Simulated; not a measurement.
# LiNiH2: one candidate structure, part 2 of 4

Where does LiNiH2 go from the start given, KCuO2 type (Cmcm, No. 63)?

DFT PBE, scalar-relativistic, plane waves, PAW. Earlier steps stand in the parts before.

## 3. Coarse relaxation

Contents of input.yaml:

```yaml
crystal:
  lattice:
    - [1.6585237886, -4.4594175094, 0.0]
    - [1.6585237886, 4.4594175094, 0.0]
    - [0.0, 0.0, 4.1140498555]
  atoms:
    - { symbol: Li, position: [0.7, 0.3, 0.25] }
    - { symbol: Li, position: [0.3, 0.7, 0.75] }
    - { symbol: Ni, position: [0.0, 0.0, 0.25] }
    - { symbol: Ni, position: [0.0, 0.0, 0.75] }
    - { symbol: H, position: [0.894, 0.106, 0.0] }
    - { symbol: H, position: [0.106, 0.894, 0.5] }
    - { symbol: H, position: [0.106, 0.894, 0.0] }
    - { symbol: H, position: [0.894, 0.106, 0.5] }
basis:
  ecutwfc: 420
kpoints:
  mp_grid: { grid: [6, 6, 4] }
hamiltonian:
  xc: pbe
scf:
  occupations: { method: gaussian, width: 0.1 }
  lower_state_search: "off"
output:
  forces: true
  stress: true
  eigenvalues: true
relax:
  adjacent_minimum: "off"
  f_tol: 0.04
  max_steps: 70
  cell: { stress_tol: 0.4 }
```

On the command line:

```sh
$ dft run input.yaml --threads 1 --pin off --max-ram 2560MiB --backend cpu --events-out ev --progress --plain --runs-dir out
```

What it wrote:

```text
Warning: RAYON_NUM_THREADS=1 ignored (pool sized by the plan → 1); use --threads N
Engine: dft, aarch64-unknown-linux-gnu
Pseudopotentials: kind: paw
Pseudopotential: Li, paw, valence charge 3, recommended cutoff 420 eV (normal), Li.paw
Pseudopotential: Ni, paw, valence charge 18, recommended cutoff 420 eV (normal), Ni.paw
Pseudopotential: H, paw, valence charge 1, recommended cutoff 420 eV (normal), H.paw
Functional definition: PBE
  parameter kappa = 0.804
  parameter beta = 0.06672455060314922
  exchange = pbe_x(kappa = kappa, mu = beta*pi^2/3)
  correlation = pbe_c(beta = beta)
Crystal: 8 atoms, lattice volume = 60.855 Å³
Basis set: ecut = 420 eV, 1187 PW (Γ), exchange–correlation on 64×64×60 points (8 copies of the dense FFT grid, shifted against one another)
Bands: 31, of which v1, the nominal top of the filled ones, is band 23 counted from 1 (22 counted from 0)
Symmetry: 8 space group operations
Space group: Cmcm (ITA 63), of the structure as read, at distance tolerance 3.9e-5 Å
k-points: 39 of 144
Non-local potential: Li, projectors of the file, l = 0: 3, l = 1: 2, l = 2: 1
Non-local potential: Ni, projectors of the file, l = 0: 3, l = 1: 2, l = 2: 3, l = 3: 1
Non-local potential: H, projectors of the file, l = 0: 2, l = 1: 1
PAW form: soft (Blöchl's): semilocal exchange-correlation on the pseudo side does not see the compensation charge
PAW one-centre angular grid: Li, 110 points (default); XC on 64 Gauss nodes
PAW one-centre angular grid: Ni, 590 points (default); XC on 64 Gauss nodes
PAW one-centre angular grid: H, 110 points (default); XC on 64 Gauss nodes
Initial density: superposition of atomic densities (neutral atoms: chi_scale 0, normalization atom), corrected by the library's trained network
Initial wavefunctions: pseudopotential atomic-orbital guess
Functional: x = pbe(κ = 0.804, μ = 0.2195149727645171), c = pbe(β = 0.06672455060314922)
SCF iter   1: F=—  HF=-12150.240596 eV  |F-HF|=—  |Δ(HF+E_count)|=         —  Δρ=9.52e-3  dr2=1.82e-2  ethr=1.77e-3  ⟨swp⟩=5.8  Hψ=5123  notcnv=0  defer=12
preconditioner: auto → LDOS  [insulator: Δε(μ)=0.104 eV  Ē_g=9.627 eV  σ=0.100 eV  W_gap=0.53  n_scr=20 (ndim 8)  ℏωp=24.3 eV  f_vac=0.011  D(μ)=1.48/eV (n_scr^D=12)  ε∞_Penn≈7.4  β→1.0]
SCF iter   2: F=—  HF=-12150.237921 eV  |F-HF|=—  |Δ(HF+E_count)|=   2.67e-3  Δρ=5.02e-3  dr2=6.88e-3  ethr=3.96e-5  ⟨swp⟩=2.1  Hψ=2604  notcnv=0  defer=70
preconditioner: auto → Resta (q_TF=auto, 2.604 Å⁻¹)  ε∞=7.4  [insulator: Δε(μ)=0.114 eV  Ē_g=9.620 eV  σ=0.100 eV  W_gap=0.55  n_scr=20 (ndim 8)  ℏωp=24.3 eV  f_vac=0.006  D(μ)=1.24/eV (n_scr^D=4)  ε∞_Penn≈7.4  β→0.5]
SCF iter   3: F=—  HF=-12150.237272 eV  |F-HF|=—  |Δ(HF+E_count)|=   6.49e-4  Δρ=5.22e-3  dr2=1.14e-2  ethr=1.49e-5  ⟨swp⟩=2.0  Hψ=2203  notcnv=0  defer=70
SCF iter   4: F=—  HF=-12150.236050 eV  |F-HF|=—  |Δ(HF+E_count)|=   1.22e-3  Δρ=2.39e-3  dr2=2.62e-3  ethr=1.49e-5  ⟨swp⟩=1.5  Hψ=1260  notcnv=0  defer=70
SCF iter   5: F=—  HF=-12150.235735 eV  |F-HF|=—  |Δ(HF+E_count)|=   3.15e-4  Δρ=5.62e-4  dr2=1.49e-4  ethr=5.70e-6  ⟨swp⟩=1.5  Hψ=1223  notcnv=0  defer=70
SCF iter   6: F=—  HF=-12150.235718 eV  |F-HF|=—  |Δ(HF+E_count)|=   1.71e-5  Δρ=4.02e-5  dr2=1.37e-6  ethr=3.25e-7  ⟨swp⟩=2.1  Hψ=1400  notcnv=0  defer=70
SCF iter   7: F=—  HF=-12150.235739 eV  |F-HF|=—  |Δ(HF+E_count)|=   2.13e-5  Δρ=2.02e-5  dr2=1.74e-7  ethr=2.98e-9  ⟨swp⟩=2.0  Hψ=1742  notcnv=0  defer=70
SCF iter   8: F=-12150.235739 eV  HF=-12150.235739 eV  |F-HF|=1.32e-9  |Δ(HF+E_count)|=   2.31e-8  Δρ=2.77e-6  dr2=3.84e-9  ethr=2.17e-10  ⟨swp⟩=9.1  Hψ=5856  notcnv=0
SCF 1 converged in 8 iterations: F = -12150.235739 eV  dr2 = 3.84e-9
relax step   1: F+E_penalty+E_count = -12150.23573915 eV  Δ(F+E_penalty+E_count) = +0.000e0 eV  max|allowed force component| = 3.683e0 eV/Å  Δτ_max = 0.0000 Å  P = +45.419 GPa  Ω = 60.855 Å³  (8 SCF iters, dr2 threshold 1.00e-7 eV, accepted)
Crystal: 8 atoms, lattice volume = 64.257 Å³
Basis set: ecut = 420 eV, 1265 PW (Γ), exchange–correlation on 64×64×60 points (8 copies of the dense FFT grid, shifted against one another)
Initial density: handed on by an earlier stage of this run
Initial wavefunctions: those handed on with the density
iter 1 solved again at ethr=2.08e-4 eV; its pass at ethr=3.10e-3 eV (dr2=9.58e-2 eV) is discarded
SCF iter   1: F=—  HF=-12152.196508 eV  |F-HF|=—  |Δ(HF+E_count)|=         —  Δρ=1.23e-2  dr2=9.61e-2  ethr=2.08e-4  ⟨swp⟩=1.6  Hψ=7067  notcnv=0
preconditioner: auto → LDOS  [insulator: Δε(μ)=0.256 eV  Ē_g=9.031 eV  σ=0.100 eV  W_gap=0.68  n_scr=20 (ndim 8)  ℏωp=23.6 eV  f_vac=0.014  D(μ)=1.06/eV (n_scr^D=4)  ε∞_Penn≈7.8  β→1.0]
SCF iter   2: F=—  HF=-12152.168538 eV  |F-HF|=—  |Δ(HF+E_count)|=   2.80e-2  Δρ=5.12e-3  dr2=1.51e-2  ethr=2.08e-4  ⟨swp⟩=2.5  Hψ=2055  notcnv=0
SCF iter   3: F=—  HF=-12152.166847 eV  |F-HF|=—  |Δ(HF+E_count)|=   1.69e-3  Δρ=5.22e-3  dr2=1.08e-2  ethr=3.27e-5  ⟨swp⟩=2.2  Hψ=1953  notcnv=0
SCF iter   4: F=—  HF=-12152.165361 eV  |F-HF|=—  |Δ(HF+E_count)|=   1.49e-3  Δρ=1.31e-3  dr2=7.48e-4  ethr=2.35e-5  ⟨swp⟩=2.0  Hψ=1659  notcnv=0
SCF iter   5: F=—  HF=-12152.165336 eV  |F-HF|=—  |Δ(HF+E_count)|=   2.51e-5  Δρ=6.84e-4  dr2=2.01e-4  ethr=1.63e-6  ⟨swp⟩=1.3  Hψ=1287  notcnv=0
SCF iter   6: F=—  HF=-12152.165309 eV  |F-HF|=—  |Δ(HF+E_count)|=   2.65e-5  Δρ=8.44e-5  dr2=3.32e-6  ethr=4.37e-7  ⟨swp⟩=2.2  Hψ=1624  notcnv=0
SCF iter   7: F=-12152.165309 eV  HF=-12152.165309 eV  |F-HF|=1.76e-8  |Δ(HF+E_count)|=   4.49e-7  Δρ=8.67e-6  dr2=1.90e-8  ethr=1.74e-9  ⟨swp⟩=7.3  Hψ=6160  notcnv=0
SCF 2 converged in 7 iterations: F = -12152.165309 eV  dr2 = 1.90e-8
relax step   2: F+E_penalty+E_count = -12152.16530902 eV  Δ(F+E_penalty+E_count) = -1.930e0 eV  max|allowed force component| = 2.200e0 eV/Å  Δτ_max = 0.0359 Å  P = +25.971 GPa  Ω = 64.257 Å³  energy of the carried Pulay correction = -4.243e-3 eV  (7 SCF iters, dr2 threshold 8.00e-7 eV, accepted)
Crystal: 8 atoms, lattice volume = 67.797 Å³
Basis set: ecut = 420 eV, 1309 PW (Γ), exchange–correlation on 64×64×60 points (8 copies of the dense FFT grid, shifted against one another)
iter 1 solved again at ethr=2.07e-4 eV; its pass at ethr=3.10e-3 eV (dr2=9.52e-2 eV) is discarded
SCF iter   1: F=—  HF=-12153.318167 eV  |F-HF|=—  |Δ(HF+E_count)|=         —  Δρ=1.20e-2  dr2=9.58e-2  ethr=2.07e-4  ⟨swp⟩=1.5  Hψ=7190  notcnv=0
preconditioner: auto → LDOS  [insulator: Δε(μ)=0.244 eV  Ē_g=8.548 eV  σ=0.100 eV  W_gap=0.72  n_scr=20 (ndim 8)  ℏωp=23.0 eV  f_vac=0.017  D(μ)=1.17/eV (n_scr^D=4)  ε∞_Penn≈8.2  β→1.0]
SCF iter   2: F=—  HF=-12153.288839 eV  |F-HF|=—  |Δ(HF+E_count)|=   2.93e-2  Δρ=3.61e-3  dr2=9.31e-3  ethr=2.07e-4  ⟨swp⟩=2.3  Hψ=2040  notcnv=0
SCF iter   3: F=—  HF=-12153.285588 eV  |F-HF|=—  |Δ(HF+E_count)|=   3.25e-3  Δρ=1.12e-3  dr2=4.52e-4  ethr=2.02e-5  ⟨swp⟩=2.0  Hψ=1994  notcnv=0
SCF iter   4: F=—  HF=-12153.285647 eV  |F-HF|=—  |Δ(HF+E_count)|=   5.93e-5  Δρ=1.37e-3  dr2=7.88e-4  ethr=9.83e-7  ⟨swp⟩=2.0  Hψ=2061  notcnv=0
SCF iter   5: F=—  HF=-12153.285544 eV  |F-HF|=—  |Δ(HF+E_count)|=   1.03e-4  Δρ=2.60e-4  dr2=3.08e-5  ethr=9.83e-7  ⟨swp⟩=2.0  Hψ=1549  notcnv=0
SCF iter   6: F=—  HF=-12153.285542 eV  |F-HF|=—  |Δ(HF+E_count)|=   2.44e-6  Δρ=8.50e-5  dr2=3.23e-6  ethr=6.70e-8  ⟨swp⟩=1.0  Hψ=1223  notcnv=0
SCF iter   7: F=-12153.285541 eV  HF=-12153.285541 eV  |F-HF|=2.58e-10  |Δ(HF+E_count)|=   4.39e-7  Δρ=3.23e-6  dr2=3.34e-9  ethr=1.74e-9  ⟨swp⟩=7.0  Hψ=5871  notcnv=0
SCF 3 converged in 7 iterations: F = -12153.285541 eV  dr2 = 3.34e-9
relax step   3: F+E_penalty+E_count = -12153.28554149 eV  Δ(F+E_penalty+E_count) = -1.120e0 eV  max|allowed force component| = 9.331e-1 eV/Å  Δτ_max = 0.0501 Å  P = +11.119 GPa  Ω = 67.797 Å³  energy of the carried Pulay correction = -8.421e-3 eV  (7 SCF iters, dr2 threshold 8.00e-7 eV, accepted)
[... 12 lines left out ...]
relax step   4: F+E_penalty+E_count = -12153.70852450 eV  Δ(F+E_penalty+E_count) = -4.230e-1 eV  max|allowed force component| = 1.907e-1 eV/Å  Δτ_max = 0.0966 Å  P = +2.395 GPa  Ω = 68.281 Å³  energy of the carried Pulay correction = -8.974e-3 eV  (7 SCF iters, dr2 threshold 8.00e-7 eV, accepted)
[... 12 lines left out ...]
relax step   5: F+E_penalty+E_count = -12153.71964561 eV  Δ(F+E_penalty+E_count) = -1.112e-2 eV  max|allowed force component| = 8.486e-2 eV/Å  Δτ_max = 0.0522 Å  P = -1.290 GPa  Ω = 70.142 Å³  energy of the carried Pulay correction = -1.106e-2 eV  (7 SCF iters, dr2 threshold 8.00e-7 eV, accepted)
[... 11 lines left out ...]
relax step   6: F+E_penalty+E_count = -12153.72774371 eV  Δ(F+E_penalty+E_count) = -8.098e-3 eV  max|allowed force component| = 2.655e-2 eV/Å  Δτ_max = 0.0220 Å  P = -0.109 GPa  Ω = 69.070 Å³  energy of the carried Pulay correction = -9.868e-3 eV  (6 SCF iters, dr2 threshold 8.00e-7 eV, accepted)
[... 11 lines left out ...]
relax step   7: F+E_penalty+E_count = -12153.76885320 eV  Δ(F+E_penalty+E_count) = -4.111e-2 eV  max|allowed force component| = 1.775e-2 eV/Å  Δτ_max = 0.0000 Å  P = +0.710 GPa  Ω = 69.070 Å³  stress off target by 1.79e0 GPa  SCF on the basis re-selected at this cell (its energy is not comparable with the rows above)  (6 SCF iters)
[... 13 lines left out ...]
relax step   8: F+E_penalty+E_count = -12153.77286784 eV  Δ(F+E_penalty+E_count) = -4.015e-3 eV  max|allowed force component| = 1.055e-2 eV/Å  Δτ_max = 0.0176 Å  P = +0.276 GPa  Ω = 68.863 Å³  energy of the carried Pulay correction = +1.083e-4 eV  (6 SCF iters, dr2 threshold 8.00e-7 eV, accepted)
[... 12 lines left out ...]
relax step   9: F+E_penalty+E_count = -12153.77412349 eV  Δ(F+E_penalty+E_count) = -1.256e-3 eV  max|allowed force component| = 8.072e-3 eV/Å  Δτ_max = 0.0125 Å  P = -0.077 GPa  Ω = 68.600 Å³  energy of the carried Pulay correction = +2.817e-4 eV  (6 SCF iters, dr2 threshold 8.00e-7 eV, accepted)
Basis set: ecut = 420 eV, 1327 PW (Γ), exchange–correlation on 72×72×72 points (8 copies of the dense FFT grid, shifted against one another)
iter 1 solved again at ethr=1.39e-7 eV; its pass at ethr=3.10e-3 eV (dr2=6.38e-5 eV) is discarded
SCF iter   1: F=—  HF=-12153.773312 eV  |F-HF|=—  |Δ(HF+E_count)|=         —  Δρ=3.48e-4  dr2=1.95e-6  ethr=1.39e-7  ⟨swp⟩=3.0  Hψ=7944  notcnv=0
preconditioner: auto → Resta (q_TF=auto, 2.552 Å⁻¹)  ε∞=8.5  [insulator: Δε(μ)=0.248 eV  Ē_g=8.333 eV  σ=0.100 eV  W_gap=0.70  n_scr=20 (ndim 8)  ℏωp=22.9 eV  f_vac=0.000  D(μ)=2.34/eV (n_scr^D=12)  ε∞_Penn≈8.5]
SCF iter   2: F=—  HF=-12153.773816 eV  |F-HF|=—  |Δ(HF+E_count)|=   5.04e-4  Δρ=1.77e-4  dr2=5.46e-7  ethr=4.24e-9  ⟨swp⟩=2.1  Hψ=1653  notcnv=0
SCF iter   3: F=—  HF=-12153.773982 eV  |F-HF|=—  |Δ(HF+E_count)|=   1.66e-4  Δρ=1.43e-5  dr2=3.81e-8  ethr=1.19e-9  ⟨swp⟩=2.1  Hψ=1622  notcnv=0
iter 4 did not close the SCF: its close was put off for the readings that it lacked (scf_convergence_deferred on its scf_iter line)
SCF iter   4: F=-12153.773983 eV  HF=-12153.773983 eV  |F-HF|=2.10e-9  |Δ(HF+E_count)|=   4.56e-7  Δρ=1.50e-6  dr2=9.40e-10  ethr=8.28e-11  ⟨swp⟩=2.1  Hψ=1726  notcnv=0
iter 5 did not close the SCF: its close was put off for the readings that it lacked (scf_convergence_deferred on its scf_iter line)
SCF iter   5: F=-12153.773983 eV  HF=-12153.773983 eV  |F-HF|=2.07e-10  |Δ(HF+E_count)|=   2.01e-9  Δρ=4.93e-7  dr2=2.29e-10  ethr=2.04e-12  ⟨swp⟩=2.2  Hψ=1812  notcnv=0
SCF iter   6: F=-12153.773983 eV  HF=-12153.773983 eV  |F-HF|=1.82e-11  |Δ(HF+E_count)|=  2.35e-10  Δρ=2.74e-7  dr2=6.05e-11  ethr=1.00e-12  ⟨swp⟩=2.1  Hψ=3548  notcnv=0
SCF 10 converged in 6 iterations: F = -12153.773983 eV  dr2 = 6.05e-11
relax step  10: F+E_penalty+E_count = -12153.77398269 eV  Δ(F+E_penalty+E_count) = +1.408e-4 eV  max|allowed force component| = 7.974e-3 eV/Å  Δτ_max = 0.0000 Å  P = -0.071 GPa  Ω = 68.600 Å³  stress off target by 1.23e-1 GPa  SCF on the basis re-selected at this cell (its energy is not comparable with the rows above)  (6 SCF iters)
basis re-selected at this cell: Δ(F+E_penalty+E_count) = +1.408e-4 eV, ΔP = +0.006 GPa vs the last step (what re-selecting the basis moved, of the pressure what is left beyond the Pulay correction that the steps carried, after the strain that the cell walked since its last selection, with what the two solves' SCF thresholds leave and, on support functions, any second-order correction that the steps lacked; it is no measure of the basis error at this ecutwfc). The dense FFT grid was sized anew with the basis: this SCF ran on 36×36×36 points, the steps before it on 32×32×32, so part of this shift can come from that change (see relax.cell in the input reference). This SCF's stress stands 1.23e-1 GPa from its target on what of the cell is left free (relax.cell.stress_tol is 4.00e-1 GPa) and its largest allowed force component is 7.97e-3 eV/Å (relax.f_tol is 4.00e-2 eV/Å): within both
SCF converged after 6 iterations
Free energy (F): -12153.773983 eV
Harris-Foulkes:  -12153.773983 eV  (|F-HF|=1.82e-11)
Internal energy: -12153.762290 eV  (E = F + TS)
E sigma→0 (E₀):  -12153.768137 eV
Entropy (-TS):   -0.011692 eV (-1.462 meV/atom)
Fermi energy:    6.603865 eV
--- Per-component energies (eV) ---
  E_band       = -1120.876544
  E_kinetic    = 668.753149
  E_local      = -10820.329149  (includes V_loc(G=0)·N_el)
  E_nonlocal   = 1217.344525
  E_hartree    = 4599.462474
  E_xc         = -227.525994
  E_vxc        = -293.489261  (∫ρ·V_xc dr)
  E_paw        = -3310.831867  (= ΣΔE_a)
  E_vpaw       = -1092.077991  (= ΣTr[D̂ρ^β])
  E_aug_tail   = -0.003671  (compensation charges beyond the density's cutoff)
  E_ewald      = -4280.631758
  E_smearing   = -0.011692  (= −TS)
  E_closure    = -0.000000  (closes the sum)
  Σ components = -12153.773983   (vs F -12153.773983, Δ=0.00e0)
--- Forces (eV/Å), atoms counted from 1 ---
  atom   1  Li     0.00000000    -0.00214860    -0.00000000
  atom   2  Li     0.00000000     0.00214860     0.00000000
  atom   3  Ni     0.00000000     0.00797362     0.00000000
  atom   4  Ni     0.00000000    -0.00797362     0.00000000
  atom   5  H      0.00000000    -0.00256326     0.00641513
  atom   6  H      0.00000000     0.00256326     0.00641513
  atom   7  H     -0.00000000     0.00256326    -0.00641513
  atom   8  H      0.00000000    -0.00256326    -0.00641513
  max |Σ_I F_I| component: 8.67e-19 eV/Å
--- Stress (GPa, compression-positive) ---
       -0.081596       0.000000       0.000000
        0.000000      -0.007330      -0.000000
        0.000000      -0.000000      -0.122829
  P = ⅓ Tr σ = -0.0706 GPa (-0.706 kbar)
--- Band table (eV; the first three rows and the last of 39) ---
  k-point 0: bands = ["-96.1386", "-96.1216", "-56.8791", "-56.7168", "-56.6965", "-56.6793", "-56.1581", "-56.1433", "-39.4688", "-39.4538", "-2.4844", "1.1768", "1.3805", "1.8765", "3.7301", "4.5107", "4.9672", "5.0421", "5.3791", "5.4250", "5.4792", "5.7714", "6.3171", "9.1607", "9.3434", "10.6864", "12.2916", "12.7067", "15.0724", "15.2477", "15.6361"]
  k-point 1: bands = ["-96.1361", "-96.1241", "-56.8557", "-56.7414", "-56.6937", "-56.6812", "-56.1560", "-56.1454", "-39.4666", "-39.4560", "-2.1081", "0.4337", "1.2619", "1.7732", "3.9965", "4.6326", "5.1133", "5.1243", "5.2418", "5.4875", "5.7076", "5.8616", "6.0954", "8.4230", "10.0977", "10.2903", "11.6181", "14.5641", "15.7844", "15.9366", "16.2226"]
  k-point 2: bands = ["-96.1301", "-96.1301", "-56.7989", "-56.7989", "-56.6872", "-56.6872", "-56.1507", "-56.1507", "-39.4613", "-39.4613", "-1.0455", "-1.0455", "1.4966", "1.4966", "4.6316", "4.6316", "4.9351", "4.9351", "5.4926", "5.4926", "5.6831", "5.6831", "6.9241", "6.9241", "10.3517", "10.3517", "13.5645", "13.5645", "16.5611", "16.5611", "17.0811"]
  k-point 38: bands = ["-96.1301", "-96.1301", "-56.7989", "-56.7989", "-56.6873", "-56.6873", "-56.1507", "-56.1507", "-39.4610", "-39.4610", "-0.2877", "-0.2877", "0.4442", "0.4442", "4.6527", "4.6527", "4.9813", "4.9813", "5.5074", "5.5074", "5.7045", "5.7045", "5.9151", "5.9151", "13.2048", "13.2048", "15.1609", "15.1609", "15.5678", "15.5678", "15.8092"]
--- Relaxed structure (8 steps of the walk, 8 accepted, 2 SCFs on fresh bases) ---
  F+E_penalty+E_count = -12153.77398269 eV   max|allowed force component| = 7.974e-3 eV/Å   (the final SCF, on the basis selected at the relaxed cell)
  cell:  # Å, volume = 68.6003 Å³
    - [1.5673159290959047, -4.531398699180251, 0.0]
    - [1.5673159290959047, 4.531398699180251, 0.0]
    - [0.0, 0.0, 4.829553024929065]
  atoms:
    - { symbol: Li, position: [0.6989836304445827, 0.3010163695554173, 0.25] }
    - { symbol: Li, position: [0.3010163695554173, 0.6989836304445827, 0.75] }
    - { symbol: Ni, position: [-0.01237809916247395, 0.01237809916247395, 0.25] }
    - { symbol: Ni, position: [0.01237809916247395, -0.01237809916247395, 0.75] }
    - { symbol: H, position: [0.8799041548264288, 0.12009584517357125, -0.01461331128434675] }
    - { symbol: H, position: [0.12009584517357125, 0.8799041548264288, 0.48538668871565327] }
    - { symbol: H, position: [0.12009584517357125, 0.8799041548264288, 0.01461331128434675] }
    - { symbol: H, position: [0.8799041548264288, 0.12009584517357125, 0.5146133112843467] }
```

Wall time 51 s (1 thread of Arm Neoverse V1, shared host); peak memory 0.4 GiB.

The steps of the relaxation:

```csv
step,E - E(step 1) (eV/cell),largest force component (eV/Å),pressure (GPa),volume (Å³)
1,0.0000,3.6830,45.42,60.86
2,-1.9296,2.2002,25.97,64.26
3,-3.0498,0.9331,11.12,67.80
4,-3.4728,0.1907,2.39,68.28
5,-3.4839,0.0849,-1.29,70.14
6,-3.4920,0.0266,-0.11,69.07
7,-3.5331,0.0177,0.71,69.07
8,-3.5371,0.0105,0.28,68.86
9,-3.5384,0.0081,-0.08,68.60
10,-3.5382,0.0080,-0.07,68.60
```

Step 1 is the start. Steps 7, 10 each repeat the geometry before them on a plane-wave basis chosen anew, so the energy can jump there without any move.

Lengths and angles in the start's conventional setting:

|  | before | after | change |
| --- | --- | --- | --- |
| a (Å) | 3.317 | 3.135 | -5.5 % |
| b (Å) | 8.919 | 9.063 | +1.6 % |
| c (Å) | 4.114 | 4.830 | +17.4 % |
| volume (Å³/atom) | 7.61 | 8.58 | +12.7 % |
| shortest distance (Å) | 1.397 | 1.608 | +15.1 % |
| space group (0.01 Å) | Cmcm | Cmcm | same |

Forces and stress were held to the start's 8 operations: a distortion of lower symmetry was not tested.

[end of part 2 of 4]
